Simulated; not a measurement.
# WS2 sheet: single point, part 2 of 2

The task, for WS2 sheet: 3 runs in a chain (single point).

DFT PBE, spin-orbit coupling, plane waves, PAW. Earlier steps stand in the parts before.

## (3) Single point

File input.yaml:

```yaml
crystal:
  lattice:
    - [3.153, 0.0, 0.0]
    - [-1.5765, 2.7305780981, 0.0]
    - [0.0, 0.0, 20.0]
  atoms:
    - { symbol: W, position: [0.3333333333, 0.6666666667, 0.5] }
    - { symbol: S, position: [0.6666666667, 0.3333333333, 0.57805] }
    - { symbol: S, position: [0.6666666667, 0.3333333333, 0.42195] }
  periodic: [true, true, false]
scf:
  occupations: { method: fixed }
output:
  forces: false
  stress: false
  eigenvalues: true
  eigenstates:
    kpoints: [[0, 0, 0], [0.3333333333333, 0.3333333333333, 0]]
    e_range: [-3, 3]
kpoints:
  mp_grid: { grid: [12, 12, 1] }
magnetization:
  noncollinear: true
  spin_orbit: true
```

The run is started by

```sh
> dft run input.yaml --threads 4 --pin off --max-ram 12288MiB --backend cpu --events-out ev --progress --plain --runs-dir out
```

The program printed:

```text
Warning: crystal.periodic: the lattice vector that does not repeat stood 0.000° off the slab's normal, 20.000 Å along it as the deck builds it. The run solves the slab on a vector along the normal, 30.044 Å long, with every atom where it was (on the deck's vector they left 16.88 Å outside them, and the widest stretch free of ions among them is 1.56 Å). A fractional position that the run reports is one of the run's cell, which starts as this one, and not of the deck's: it goes into a deck with that cell's vectors. The slab on that cell runs as it stands in a deck that lists each atom with its symbol and moment, types crystal.periodic and leaves out crystal.checkpoint, crystal.saddle_side, crystal.structure_sha256, crystal.space_group, crystal.setting, crystal.reduce_to_primitive, crystal.supercell, crystal.defects and each atom's wyckoff. Where those keys changed the vectors of the plane, lay the indices of each lattice_plane and lattice_line anew on these rows. Along the normal they count this vector already. An outside_sphere can name other atoms there (type this run's as sites). In the order of the run's atom list the slab is: crystal.lattice: [[3.153, 0.0, 0.0], [-1.5765, 2.7305780981, 0.0], [0.0, -0.0, 30.043999999999997]]; position: [0.33333333330000003, 0.6666666667, 0.33284516043136736]; position: [0.6666666666999999, 0.3333333333, 0.38480228997470384]; position: [0.6666666666999999, 0.3333333333, 0.28088803088803094];
Warning: RAYON_NUM_THREADS=4 ignored (pool sized by the plan → 4); use --threads N
crystal.periodic: the lattice vector that does not repeat stood 0.000° off the slab's normal, 20.000 Å along it as the deck builds it. The run solves the slab on a vector along the normal, 30.044 Å long, with every atom where it was (on the deck's vector they left 16.88 Å outside them, and the widest stretch free of ions among them is 1.56 Å). A fractional position that the run reports is one of the run's cell, which starts as this one, and not of the deck's: it goes into a deck with that cell's vectors. The slab on that cell runs as it stands in a deck that lists each atom with its symbol and moment, types crystal.periodic and leaves out crystal.checkpoint, crystal.saddle_side, crystal.structure_sha256, crystal.space_group, crystal.setting, crystal.reduce_to_primitive, crystal.supercell, crystal.defects and each atom's wyckoff. Where those keys changed the vectors of the plane, lay the indices of each lattice_plane and lattice_line anew on these rows. Along the normal they count this vector already. An outside_sphere can name other atoms there (type this run's as sites). In the order of the run's atom list the slab is: crystal.lattice: [[3.153, 0.0, 0.0], [-1.5765, 2.7305780981, 0.0], [0.0, -0.0, 30.043999999999997]]; position: [0.33333333330000003, 0.6666666667, 0.33284516043136736]; position: [0.6666666666999999, 0.3333333333, 0.38480228997470384]; position: [0.6666666666999999, 0.3333333333, 0.28088803088803094];
Engine: dft, x86_64-unknown-linux-gnu
Pseudopotentials: kind: paw_fr
Pseudopotential: W, paw_fr, valence charge 14, recommended cutoff 420 eV (normal), W.paw#standard-fr
Pseudopotential: S, paw_fr, valence charge 6, recommended cutoff 420 eV (normal), S.paw#standard-fr
Functional definition: PBE
  parameter kappa = 0.804
  parameter beta = 0.06672455060314922
  exchange = pbe_x(kappa = kappa, mu = beta*pi^2/3)
  correlation = pbe_c(beta = beta)
non-collinear run that drives no moment, with spin-orbit: no starting moment large enough to seed its density (crystal.atoms[].spin), no starting occupations that ask for one, no magnetisation constraint and no magnetic field, so the semilocal B_xc is pinned to zero
Crystal: 3 atoms, lattice volume = 258.664 Å³
Basis set: ecut = 420 eV, 4973 PW (Γ)
Bands: 34, of which v1, the nominal top of the filled ones, is band 26 counted from 1 (25 counted from 0)
Symmetry: 12 space group operations + 12 with time reversal
Magnetic group: BNS 187.210 (UNI 1440), of the structure as read, at distance tolerance 6.4e-5 Å
k-points: 19 of 144 (time reversal used)
Projection manifold: j_resolved (fully-relativistic pseudo-atomic orbitals)
Non-local potential: W, projectors of the file, l = 0: 3, l = 1: 4, l = 2: 4, l = 3: 2
Non-local potential: S, projectors of the file, l = 0: 2, l = 1: 4, l = 2: 4
PAW form: soft (Blöchl's): semilocal exchange-correlation on the pseudo side does not see the compensation charge
PAW one-centre angular grid: W, 590 points (default); XC on 64 Gauss nodes
PAW one-centre angular grid: S, 110 points (default); XC on 64 Gauss nodes
Initial density: superposition of atomic densities (neutral atoms: chi_scale 0, normalization atom)
Initial wavefunctions: pseudopotential atomic-orbital guess
Functional: x = pbe(κ = 0.804, μ = 0.2195149727645171), c = pbe(β = 0.06672455060314922)
SCF iter   1: F=—  HF=-12216.420463 eV  |F-HF|=—  |Δ(HF+E_count)|=         —  Δρ=2.12e-2  dr2=1.30e0  dr2_m=0.00e0 (ungated)  ethr=3.10e-3  |M|=0.00e0 ∫|m|=0.00e0 μB  |m|>n=0.0e0 m-floor=0.0e0 τ_xc=0.0e0  β_m=0.30  ⟨swp⟩=7.6  Hψ=4149  notcnv=0  defer=70
preconditioner: auto → none  [insulator: Δε(μ)=1.657 eV  Ē_g=9.200 eV  n_scr=16 (ndim 8)  ℏωp=9.8 eV  f_vac=0.760  ε∞_Penn≈2.1]
SCF iter   2: F=—  HF=-12216.070868 eV  |F-HF|=—  |Δ(HF+E_count)|=   3.50e-1  Δρ=1.15e-2  dr2=2.68e-1  dr2_m=0.00e0 (ungated)  ethr=3.10e-3  |M|=0.00e0 ∫|m|=0.00e0 μB  |m|>n=0.0e0 m-floor=0.0e0 τ_xc=0.0e0  β_m=0.40  ⟨swp⟩=3.7  Hψ=1512  notcnv=0  defer=66
SCF iter   3: F=—  HF=-12216.035136 eV  |F-HF|=—  |Δ(HF+E_count)|=   3.57e-2  Δρ=5.58e-3  dr2=1.11e-1  dr2_m=0.00e0 (ungated)  ethr=1.03e-3  |M|=0.00e0 ∫|m|=0.00e0 μB  |m|>n=0.0e0 m-floor=0.0e0 τ_xc=0.0e0  β_m=0.39  ⟨swp⟩=4.3  Hψ=1442  notcnv=0  defer=76
SCF iter   4: F=—  HF=-12216.025568 eV  |F-HF|=—  |Δ(HF+E_count)|=   9.57e-3  Δρ=3.59e-3  dr2=3.88e-2  dr2_m=0.00e0 (ungated)  ethr=4.27e-4  |M|=0.00e0 ∫|m|=0.00e0 μB  |m|>n=0.0e0 m-floor=0.0e0 τ_xc=0.0e0  β_m=0.40  ⟨swp⟩=4.4  Hψ=1347  notcnv=0  defer=75
SCF iter   5: F=—  HF=-12216.021826 eV  |F-HF|=—  |Δ(HF+E_count)|=   3.74e-3  Δρ=1.60e-3  dr2=7.32e-3  dr2_m=0.00e0 (ungated)  ethr=1.49e-4  |M|=0.00e0 ∫|m|=0.00e0 μB  |m|>n=0.0e0 m-floor=0.0e0 τ_xc=0.0e0  β_m=0.50  ⟨swp⟩=2.4  Hψ=1035  notcnv=0  defer=75
SCF iter   6: F=—  HF=-12216.021495 eV  |F-HF|=—  |Δ(HF+E_count)|=   3.31e-4  Δρ=2.82e-4  dr2=1.04e-4  dr2_m=0.00e0 (ungated)  ethr=2.82e-5  |M|=0.00e0 ∫|m|=0.00e0 μB  |m|>n=0.0e0 m-floor=0.0e0 τ_xc=0.0e0  β_m=0.69  ⟨swp⟩=3.9  Hψ=1324  notcnv=0  defer=76
SCF iter   7: F=—  HF=-12216.021543 eV  |F-HF|=—  |Δ(HF+E_count)|=   4.86e-5  Δρ=9.55e-5  dr2=4.10e-5  dr2_m=0.00e0 (ungated)  ethr=3.99e-7  |M|=0.00e0 ∫|m|=0.00e0 μB  |m|>n=0.0e0 m-floor=0.0e0 τ_xc=0.0e0  β_m=0.69  ⟨swp⟩=3.5  Hψ=1484  notcnv=0  defer=76
SCF iter   8: F=—  HF=-12216.021533 eV  |F-HF|=—  |Δ(HF+E_count)|=   1.00e-5  Δρ=1.24e-5  dr2=1.31e-7  dr2_m=0.00e0 (ungated)  ethr=1.58e-7  |M|=0.00e0 ∫|m|=0.00e0 μB  |m|>n=0.0e0 m-floor=0.0e0 τ_xc=0.0e0  β_m=0.79  ⟨swp⟩=2.8  Hψ=963  notcnv=0  defer=76
SCF iter   9: F=-12216.021533 eV  HF=-12216.021533 eV  |F-HF|=1.23e-8  |Δ(HF+E_count)|=   1.59e-7  Δρ=2.43e-6  dr2=1.52e-8  dr2_m=0.00e0 (ungated)  ethr=3.85e-10  |M|=0.00e0 ∫|m|=0.00e0 μB  |m|>n=0.0e0 m-floor=0.0e0 τ_xc=0.0e0  ⟨swp⟩=21.5  Hψ=5366  notcnv=0
SCF 1 converged in 9 iterations: F = -12216.021533 eV  dr2 = 1.52e-8
NSCF: frozen V_eff on 2 k-points
SCF converged after 9 iterations
Magnetization: |M| = 0.0000 μB,  M = (+0.0000, +0.0000, +0.0000) μB
Absolute magnetization: 0.0000 μB (∫|m|)
  site 0: m = (+0.0000, +0.0000, +0.0000) μB, |m| = 0.0000 μB  (R = 0.99 Å)
  site 1: m = (+0.0000, +0.0000, +0.0000) μB, |m| = 0.0000 μB  (R = 0.99 Å)
  site 2: m = (+0.0000, +0.0000, +0.0000) μB, |m| = 0.0000 μB  (R = 0.99 Å)
Free energy (F): -12216.021533 eV
Harris-Foulkes:  -12216.021533 eV  (|F-HF|=1.23e-8)
Internal energy: -12216.021533 eV  (E = F + TS)
E sigma→0 (E₀):  -12216.021533 eV
Fermi energy:    -5.485739 eV
--- Per-component energies (eV) ---
  E_band       = -625.862001
  E_kinetic    = 667.634868
  E_local      = -44793.295033  (includes V_loc(G=0)·N_el)
  E_nonlocal   = 52.481565
  E_hartree    = 21998.344088
  E_xc         = -462.345071
  E_vxc        = -415.552700  (∫ρ·V_xc dr)
  E_paw        = -9783.859746  (= ΣΔE_a)
  E_vpaw       = -133.827081  (= ΣTr[D̂ρ^β])
  E_aug_tail   = -0.000064  (compensation charges beyond the density's cutoff)
  E_ewald      = 20105.017860
  E_smearing   = -0.000000  (= −TS)
  E_closure    = 0.000000  (closes the sum)
  Σ components = -12216.021533   (vs F -12216.021533, Δ=0.00e0)
--- Band table (eV; the first three rows and the last of 19) ---
  k-point 0: bands = ["-79.4393", "-79.4393", "-50.8488", "-50.8488", "-41.1449", "-41.1449", "-40.9757", "-40.9757", "-20.6074", "-20.6074", "-18.9068", "-18.9068", "-12.1670", "-12.1670", "-8.7429", "-8.7429", "-8.4755", "-8.4755", "-7.8671", "-7.8671", "-7.4323", "-7.4323", "-7.2112", "-7.2112", "-5.7554", "-5.7554", "-2.8096", "-2.8096", "-2.7587", "-2.7587", "-2.4742", "-2.4742", "-2.4702", "-2.4702"]
  k-point 1: bands = ["-79.4380", "-79.4380", "-50.8536", "-50.8536", "-41.1477", "-41.1477", "-40.9958", "-40.9958", "-20.4886", "-20.4886", "-18.8639", "-18.8639", "-12.0268", "-12.0268", "-8.9473", "-8.9473", "-8.4641", "-8.4641", "-8.2675", "-8.2675", "-7.5165", "-7.5165", "-7.1110", "-7.1110", "-5.8125", "-5.8125", "-2.9651", "-2.9651", "-2.7838", "-2.7838", "-2.6306", "-2.6306", "-2.4182", "-2.4182"]
  k-point 2: bands = ["-79.4344", "-79.4344", "-50.8666", "-50.8666", "-41.1608", "-41.1608", "-41.0445", "-41.0445", "-20.1502", "-20.1502", "-18.7421", "-18.7421", "-11.6516", "-11.6516", "-9.6144", "-9.6144", "-8.9403", "-8.9403", "-8.1737", "-8.1737", "-7.9245", "-7.9245", "-7.1128", "-7.1128", "-6.0743", "-6.0743", "-3.3463", "-3.3463", "-2.8750", "-2.8750", "-2.7592", "-2.7592", "-1.9558", "-1.9558"]
  k-point 18: bands = ["-79.4173", "-79.4173", "-50.9340", "-50.9237", "-41.3358", "-41.2816", "-41.1920", "-41.1738", "-18.1743", "-17.9833", "-17.9672", "-17.9474", "-11.6325", "-11.5813", "-11.1623", "-11.1236", "-10.4913", "-10.1406", "-9.7065", "-9.5920", "-8.9948", "-8.9436", "-8.1417", "-8.0725", "-5.9084", "-5.4857", "-3.8367", "-3.8049", "-2.3526", "-2.3176", "-1.6823", "-1.2691", "-0.0672", "0.2123"]
```

It took 17 s on 4 threads of Intel Xeon Platinum 8259CL at 2.50GHz (Skylake/Cascade Lake), shared host; peak memory 1.2 GiB.

## (4) Single point

Changes to input.yaml since step 3:

```diff
@@ -7,4 +7,4 @@
     - { symbol: W, position: [0.3333333333, 0.6666666667, 0.5] }
-    - { symbol: S, position: [0.6666666667, 0.3333333333, 0.57805] }
-    - { symbol: S, position: [0.6666666667, 0.3333333333, 0.42195] }
+    - { symbol: S, position: [0.6666666667, 0.3333333333, 0.57755] }
+    - { symbol: S, position: [0.6666666667, 0.3333333333, 0.42245] }
   periodic: [true, true, false]
```

The run is started by

```sh
> dft run input.yaml --threads 4 --pin off --max-ram 12288MiB --backend cpu --events-out ev --progress --plain --runs-dir out
```

The program printed:

```text
Warning: crystal.periodic: the lattice vector that does not repeat stood 0.000° off the slab's normal, 20.000 Å along it as the deck builds it. The run solves the slab on a vector along the normal, 30.004 Å long, with every atom where it was (on the deck's vector they left 16.90 Å outside them, and the widest stretch free of ions among them is 1.55 Å). A fractional position that the run reports is one of the run's cell, which starts as this one, and not of the deck's: it goes into a deck with that cell's vectors. The slab on that cell runs as it stands in a deck that lists each atom with its symbol and moment, types crystal.periodic and leaves out crystal.checkpoint, crystal.saddle_side, crystal.structure_sha256, crystal.space_group, crystal.setting, crystal.reduce_to_primitive, crystal.supercell, crystal.defects and each atom's wyckoff. Where those keys changed the vectors of the plane, lay the indices of each lattice_plane and lattice_line anew on these rows. Along the normal they count this vector already. An outside_sphere can name other atoms there (type this run's as sites). In the order of the run's atom list the slab is: crystal.lattice: [[3.153, 0.0, 0.0], [-1.5765, 2.7305780981, 0.0], [0.0, -0.0, 30.004]]; position: [0.33333333330000003, 0.6666666667, 0.3332888948140248]; position: [0.6666666666999999, 0.3333333333, 0.38498200239968006]; position: [0.6666666666999999, 0.3333333333, 0.28159578722836953];
Warning: RAYON_NUM_THREADS=4 ignored (pool sized by the plan → 4); use --threads N
crystal.periodic: the lattice vector that does not repeat stood 0.000° off the slab's normal, 20.000 Å along it as the deck builds it. The run solves the slab on a vector along the normal, 30.004 Å long, with every atom where it was (on the deck's vector they left 16.90 Å outside them, and the widest stretch free of ions among them is 1.55 Å). A fractional position that the run reports is one of the run's cell, which starts as this one, and not of the deck's: it goes into a deck with that cell's vectors. The slab on that cell runs as it stands in a deck that lists each atom with its symbol and moment, types crystal.periodic and leaves out crystal.checkpoint, crystal.saddle_side, crystal.structure_sha256, crystal.space_group, crystal.setting, crystal.reduce_to_primitive, crystal.supercell, crystal.defects and each atom's wyckoff. Where those keys changed the vectors of the plane, lay the indices of each lattice_plane and lattice_line anew on these rows. Along the normal they count this vector already. An outside_sphere can name other atoms there (type this run's as sites). In the order of the run's atom list the slab is: crystal.lattice: [[3.153, 0.0, 0.0], [-1.5765, 2.7305780981, 0.0], [0.0, -0.0, 30.004]]; position: [0.33333333330000003, 0.6666666667, 0.3332888948140248]; position: [0.6666666666999999, 0.3333333333, 0.38498200239968006]; position: [0.6666666666999999, 0.3333333333, 0.28159578722836953];
[... 9 set-up lines as earlier in the session ...]
non-collinear run that drives no moment, with spin-orbit: no starting moment large enough to seed its density (crystal.atoms[].spin), no starting occupations that ask for one, no magnetisation constraint and no magnetic field, so the semilocal B_xc is pinned to zero
Crystal: 3 atoms, lattice volume = 258.320 Å³
Basis set: ecut = 420 eV, 4973 PW (Γ)
Bands: 34, of which v1, the nominal top of the filled ones, is band 26 counted from 1 (25 counted from 0)
[... 1 set-up line as earlier in the session ...]
Magnetic group: BNS 187.210 (UNI 1440), of the structure as read, at distance tolerance 6.4e-5 Å
k-points: 19 of 144 (time reversal used)
Projection manifold: j_resolved (fully-relativistic pseudo-atomic orbitals)
[... 8 set-up lines as earlier in the session ...]
SCF iter   1: F=—  HF=-12216.410099 eV  |F-HF|=—  |Δ(HF+E_count)|=         —  Δρ=2.13e-2  dr2=1.30e0  dr2_m=0.00e0 (ungated)  ethr=3.10e-3  |M|=0.00e0 ∫|m|=0.00e0 μB  |m|>n=0.0e0 m-floor=0.0e0 τ_xc=0.0e0  β_m=0.30  ⟨swp⟩=7.8  Hψ=4191  notcnv=0  defer=72
preconditioner: auto → none  [insulator: Δε(μ)=1.627 eV  Ē_g=9.240 eV  n_scr=16 (ndim 8)  ℏωp=9.8 eV  f_vac=0.761  ε∞_Penn≈2.1]
SCF iter   2: F=—  HF=-12216.060170 eV  |F-HF|=—  |Δ(HF+E_count)|=   3.50e-1  Δρ=1.16e-2  dr2=2.65e-1  dr2_m=0.00e0 (ungated)  ethr=3.10e-3  |M|=0.00e0 ∫|m|=0.00e0 μB  |m|>n=0.0e0 m-floor=0.0e0 τ_xc=0.0e0  β_m=0.40  ⟨swp⟩=3.5  Hψ=1453  notcnv=0  defer=66
SCF iter   3: F=—  HF=-12216.020653 eV  |F-HF|=—  |Δ(HF+E_count)|=   3.95e-2  Δρ=5.40e-3  dr2=8.94e-2  dr2_m=0.00e0 (ungated)  ethr=1.02e-3  |M|=0.00e0 ∫|m|=0.00e0 μB  |m|>n=0.0e0 m-floor=0.0e0 τ_xc=0.0e0  β_m=0.41  ⟨swp⟩=4.1  Hψ=1409  notcnv=0  defer=76
SCF iter   4: F=—  HF=-12216.016029 eV  |F-HF|=—  |Δ(HF+E_count)|=   4.62e-3  Δρ=3.50e-3  dr2=4.69e-2  dr2_m=0.00e0 (ungated)  ethr=3.44e-4  |M|=0.00e0 ∫|m|=0.00e0 μB  |m|>n=0.0e0 m-floor=0.0e0 τ_xc=0.0e0  β_m=0.39  ⟨swp⟩=4.6  Hψ=1440  notcnv=0  defer=76
SCF iter   5: F=—  HF=-12216.010857 eV  |F-HF|=—  |Δ(HF+E_count)|=   5.17e-3  Δρ=1.53e-3  dr2=8.30e-3  dr2_m=0.00e0 (ungated)  ethr=1.80e-4  |M|=0.00e0 ∫|m|=0.00e0 μB  |m|>n=0.0e0 m-floor=0.0e0 τ_xc=0.0e0  β_m=0.50  ⟨swp⟩=2.5  Hψ=1027  notcnv=0  defer=75
SCF iter   6: F=—  HF=-12216.010372 eV  |F-HF|=—  |Δ(HF+E_count)|=   4.85e-4  Δρ=2.53e-4  dr2=8.05e-5  dr2_m=0.00e0 (ungated)  ethr=3.19e-5  |M|=0.00e0 ∫|m|=0.00e0 μB  |m|>n=0.0e0 m-floor=0.0e0 τ_xc=0.0e0  β_m=0.63  ⟨swp⟩=3.9  Hψ=1297  notcnv=0  defer=76
SCF iter   7: F=—  HF=-12216.010415 eV  |F-HF|=—  |Δ(HF+E_count)|=   4.34e-5  Δρ=7.64e-5  dr2=2.20e-5  dr2_m=0.00e0 (ungated)  ethr=3.09e-7  |M|=0.00e0 ∫|m|=0.00e0 μB  |m|>n=0.0e0 m-floor=0.0e0 τ_xc=0.0e0  β_m=0.73  ⟨swp⟩=3.4  Hψ=1477  notcnv=0  defer=76
SCF iter   8: F=—  HF=-12216.010415 eV  |F-HF|=—  |Δ(HF+E_count)|=   3.71e-7  Δρ=1.16e-5  dr2=8.49e-7  dr2_m=0.00e0 (ungated)  ethr=8.46e-8  |M|=0.00e0 ∫|m|=0.00e0 μB  |m|>n=0.0e0 m-floor=0.0e0 τ_xc=0.0e0  β_m=0.77  ⟨swp⟩=3.1  Hψ=1082  notcnv=0  defer=76
SCF iter   9: F=-12216.010415 eV  HF=-12216.010415 eV  |F-HF|=8.78e-9  |Δ(HF+E_count)|=   5.27e-9  Δρ=3.20e-6  dr2=1.60e-8  dr2_m=0.00e0 (ungated)  ethr=3.85e-10  |M|=0.00e0 ∫|m|=0.00e0 μB  |m|>n=0.0e0 m-floor=0.0e0 τ_xc=0.0e0  ⟨swp⟩=18.7  Hψ=5837  notcnv=0
SCF 1 converged in 9 iterations: F = -12216.010415 eV  dr2 = 1.60e-8
NSCF: frozen V_eff on 2 k-points
SCF converged after 9 iterations
Magnetization: |M| = 0.0000 μB,  M = (+0.0000, +0.0000, +0.0000) μB
Absolute magnetization: 0.0000 μB (∫|m|)
  site 0: m = (+0.0000, +0.0000, +0.0000) μB, |m| = 0.0000 μB  (R = 0.99 Å)
  site 1: m = (+0.0000, +0.0000, +0.0000) μB, |m| = 0.0000 μB  (R = 0.99 Å)
  site 2: m = (+0.0000, +0.0000, +0.0000) μB, |m| = 0.0000 μB  (R = 0.99 Å)
Free energy (F): -12216.010415 eV
Harris-Foulkes:  -12216.010415 eV  (|F-HF|=8.78e-9)
Internal energy: -12216.010415 eV  (E = F + TS)
E sigma→0 (E₀):  -12216.010415 eV
Fermi energy:    -5.502428 eV
--- Per-component energies (eV) ---
  E_band       = -626.420550
  E_kinetic    = 668.272837
  E_local      = -44770.049422  (includes V_loc(G=0)·N_el)
  E_nonlocal   = 52.515814
  E_hartree    = 21986.269998
  E_xc         = -462.562246
  E_vxc        = -415.838480  (∫ρ·V_xc dr)
  E_paw        = -9783.904041  (= ΣΔE_a)
  E_vpaw       = -133.868801  (= ΣTr[D̂ρ^β])
  E_aug_tail   = -0.000064  (compensation charges beyond the density's cutoff)
  E_ewald      = 20093.446710
  E_smearing   = -0.000000  (= −TS)
  E_closure    = -0.000000  (closes the sum)
  Σ components = -12216.010415   (vs F -12216.010415, Δ=0.00e0)
--- Band table (eV; the first three rows and the last of 19) ---
  k-point 0: bands = ["-79.4380", "-79.4380", "-50.8509", "-50.8509", "-41.1506", "-41.1506", "-40.9827", "-40.9827", "-20.6568", "-20.6568", "-18.9141", "-18.9141", "-12.1956", "-12.1956", "-8.8124", "-8.8124", "-8.5470", "-8.5470", "-7.8495", "-7.8495", "-7.4860", "-7.4860", "-7.2667", "-7.2667", "-5.7271", "-5.7271", "-2.8147", "-2.8147", "-2.7501", "-2.7501", "-2.4649", "-2.4649", "-2.4471", "-2.4471"]
  k-point 1: bands = ["-79.4367", "-79.4367", "-50.8557", "-50.8557", "-41.1534", "-41.1534", "-41.0029", "-41.0029", "-20.5375", "-20.5375", "-18.8723", "-18.8723", "-12.0561", "-12.0561", "-9.0155", "-9.0155", "-8.5318", "-8.5318", "-8.2828", "-8.2828", "-7.5685", "-7.5685", "-7.1339", "-7.1339", "-5.7877", "-5.7877", "-2.9515", "-2.9515", "-2.7782", "-2.7782", "-2.6107", "-2.6107", "-2.4182", "-2.4182"]
  k-point 2: bands = ["-79.4331", "-79.4331", "-50.8688", "-50.8688", "-41.1667", "-41.1667", "-41.0518", "-41.0518", "-20.1977", "-20.1977", "-18.7536", "-18.7536", "-11.6841", "-11.6841", "-9.6759", "-9.6759", "-8.9658", "-8.9658", "-8.2400", "-8.2400", "-7.9798", "-7.9798", "-7.1128", "-7.1128", "-6.0608", "-6.0608", "-3.3204", "-3.3204", "-2.8588", "-2.8588", "-2.7574", "-2.7574", "-1.9498", "-1.9498"]
  k-point 18: bands = ["-79.4159", "-79.4159", "-50.9367", "-50.9261", "-41.3460", "-41.2900", "-41.1979", "-41.1791", "-18.2226", "-18.0141", "-17.9978", "-17.9895", "-11.6817", "-11.6305", "-11.1961", "-11.1575", "-10.5295", "-10.1724", "-9.7332", "-9.6212", "-9.0033", "-8.9508", "-8.1285", "-8.0593", "-5.9275", "-5.5024", "-3.8779", "-3.8488", "-2.3171", "-2.2798", "-1.6483", "-1.2380", "-0.0401", "0.2403"]
```

Run time: 17 s. Hardware: 4 threads of Intel Xeon Platinum 8259CL at 2.50GHz (Skylake/Cascade Lake), shared host; peak memory 1.2 GiB.

## (5) The runs side by side

This closing draws on all 2 parts.

```
step  energy above the lowest (eV)  gap on the mesh (eV)  time
   2                         0.000                  1.66  21 s
   3                         0.007                  1.65  17 s
   4                         0.018                  1.62  17 s
```

What this shows: The values hold for the settings typed; their convergence was not tested in this session.
